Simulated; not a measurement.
# C10H8: energies up the ladder

The task here is to estimate one member of a computed series from the others.

Program: an electronic-structure code. Level of theory: the levels named in each step. These are calculated values, not measurements.

## The starting structure

Bond lengths (14 of 19 bonds, heavy atoms first): C1–C2 1.388 Å, C2–C3 1.387 Å, C3–C4 1.382 Å, C4–C5 1.396 Å, C5–C6 1.392 Å, C6–C7 1.391 Å, C4–C8 1.487 Å, C7–C8 1.396 Å, C8–C9 1.382 Å, C1–C10 1.388 Å, C9–C10 1.387 Å, C1–H11 1.084 Å, C2–H12 1.083 Å, C3–H13 1.085 Å. Angles (14 of 30 angles, heavy atoms first): C1–C2–C3 128.8°, C2–C1–C10 129.9°, C2–C3–C4 128.6°, C3–C4–C5 126.0°, C3–C4–C8 127.6°, C5–C4–C8 106.4°, C4–C5–C6 108.9°, C5–C6–C7 109.6°, C6–C7–C8 108.9°, C4–C8–C7 106.4°, C4–C8–C9 127.6°, C7–C8–C9 126.0°, C8–C9–C10 128.6°, C1–C10–C9 128.8°.

As a file:

```xyz
18

C    -2.4716    0.2897    0.1242
C    -1.7509    1.4616   -0.0609
C    -0.3784    1.6297   -0.1743
C     0.6147    0.6702   -0.1240
C     1.9865    0.9015   -0.2453
C     2.6583   -0.3132   -0.1433
C     1.7387   -1.3392    0.0505
C     0.4526   -0.7956    0.0682
C    -0.7249   -1.5001    0.2320
C    -2.0256   -1.0179    0.2584
H    -3.5477    0.4140    0.1733
H    -2.3423    2.3666   -0.1306
H    -0.0335    2.6479   -0.3217
H     2.4420    1.8633   -0.3959
H     3.7253   -0.4398   -0.2047
H     1.9726   -2.3819    0.1650
H    -0.6113   -2.5721    0.3554
H    -2.7997   -1.7625    0.3996
```

The first run:

input.yaml

```yaml
crystal:
  periodic: [false, false, false]
  atoms:
    - { symbol: C, position_ang: [-2.47155, 0.28966, 0.12416] }
    - { symbol: C, position_ang: [-1.75094, 1.46159, -0.06086] }
    - { symbol: C, position_ang: [-0.37841, 1.62973, -0.17431] }
    - { symbol: C, position_ang: [0.61474, 0.67019, -0.124] }
    - { symbol: C, position_ang: [1.98648, 0.90152, -0.24527] }
    - { symbol: C, position_ang: [2.65828, -0.31325, -0.14333] }
    - { symbol: C, position_ang: [1.73869, -1.33918, 0.05045] }
    - { symbol: C, position_ang: [0.45258, -0.79559, 0.06818] }
    - { symbol: C, position_ang: [-0.72488, -1.50011, 0.23201] }
    - { symbol: C, position_ang: [-2.02556, -1.01789, 0.25836] }
    - { symbol: H, position_ang: [-3.54766, 0.41401, 0.17332] }
    - { symbol: H, position_ang: [-2.34234, 2.3666, -0.13062] }
    - { symbol: H, position_ang: [-0.03345, 2.64786, -0.32172] }
    - { symbol: H, position_ang: [2.44198, 1.86329, -0.39588] }
    - { symbol: H, position_ang: [3.72528, -0.43984, -0.20473] }
    - { symbol: H, position_ang: [1.97255, -2.38195, 0.165] }
    - { symbol: H, position_ang: [-0.61132, -2.57211, 0.35544] }
    - { symbol: H, position_ang: [-2.79973, -1.76247, 0.39955] }
basis:
  gaussian: { orbitals: def2-SVPD }
hamiltonian:
  xc: pbe
  dispersion: d4
relax:
  f_tol: 0.03
  max_steps: 200
```

Command:

```console
> dft run input.yaml --threads 8 --pin off --max-ram 22528MiB --backend cpu --events-out ev --progress --plain --runs-dir out
```

Among the steps run: A rough first relaxation, PBE-D4/def2-SVPD; Relaxation, PBE0-D4/def2-TZVPD; Relaxation, PBE0-D4/def2-SVPD; Frequencies, PBE0-D4/def2-SVPD; Single point, PBE-D4/def2-TZVPPD; Single point, r2SCAN-D4/def2-TZVPPD; Single point, B3LYP-D4/def2-TZVPPD; Single point, wB97M-V/def2-TZVPPD; Single point, PBE0-D4/def2-TZVPPD; Single point, LDA/def2-TZVPPD; Single point, PBE0-D4/def2-SVPD; Single point, PBE-D4/def2-SVPD; The anion of multiplicity 2 at the same geometry, PBE0-D4/def2-TZVPPD; The anion of multiplicity 2 at the same geometry, PBE-D4/def2-TZVPPD; The anion of multiplicity 2 at the same geometry, r2SCAN-D4/def2-TZVPPD; The anion of multiplicity 2 at the same geometry, B3LYP-D4/def2-TZVPPD; The anion of multiplicity 2 at the same geometry, wB97M-V/def2-TZVPPD.

One table of the session follows, with a row left open; its other results are not shown here.

It belongs to the step «Vertical electron affinity». 

```
                level  vertical electron affinity (eV)  from wB97M-V/def2-TZVPPD (eV)
  PBE0-D4/def2-TZVPPD                            0.590                         +0.062
   PBE-D4/def2-TZVPPD                            0.560                         +0.031
r2SCAN-D4/def2-TZVPPD                            0.552                         +0.023
 B3LYP-D4/def2-TZVPPD                                ?                              ?
  wB97M-V/def2-TZVPPD                            0.529                         -0.000
```

Q: Estimate the row for B3LYP-D4/def2-TZVPPD from the others.

As computed: vertical electron affinity (eV): 0.588; from wB97M-V/def2-TZVPPD (eV): +0.060. In the column «vertical electron affinity (eV)» it lies between PBE-D4/def2-TZVPPD (0.560) and PBE0-D4/def2-TZVPPD (0.590).

Cost: 17 timed runs behind this (inputs of 18 atoms) took 3.3 s to 7.3 min of wall time each (median 18 s), on 8 threads of Intel Xeon Platinum 8488C (Sapphire Rapids). Among them: PBE-D4/def2-SVPD single point, 3.3 s; LDA/def2-TZVPPD single point, 5 s; PBE0-D4/def2-TZVPPD single point, 9.1 s; B3LYP-D4/def2-TZVPPD single point, 9.8 s; wB97M-V/def2-TZVPPD single point, 23 s; PBE0-D4/def2-SVPD vibrational analysis, 7.3 min. Each time covers all that its run computed. The hosts were shared, so the times are rough. The program was a development build.
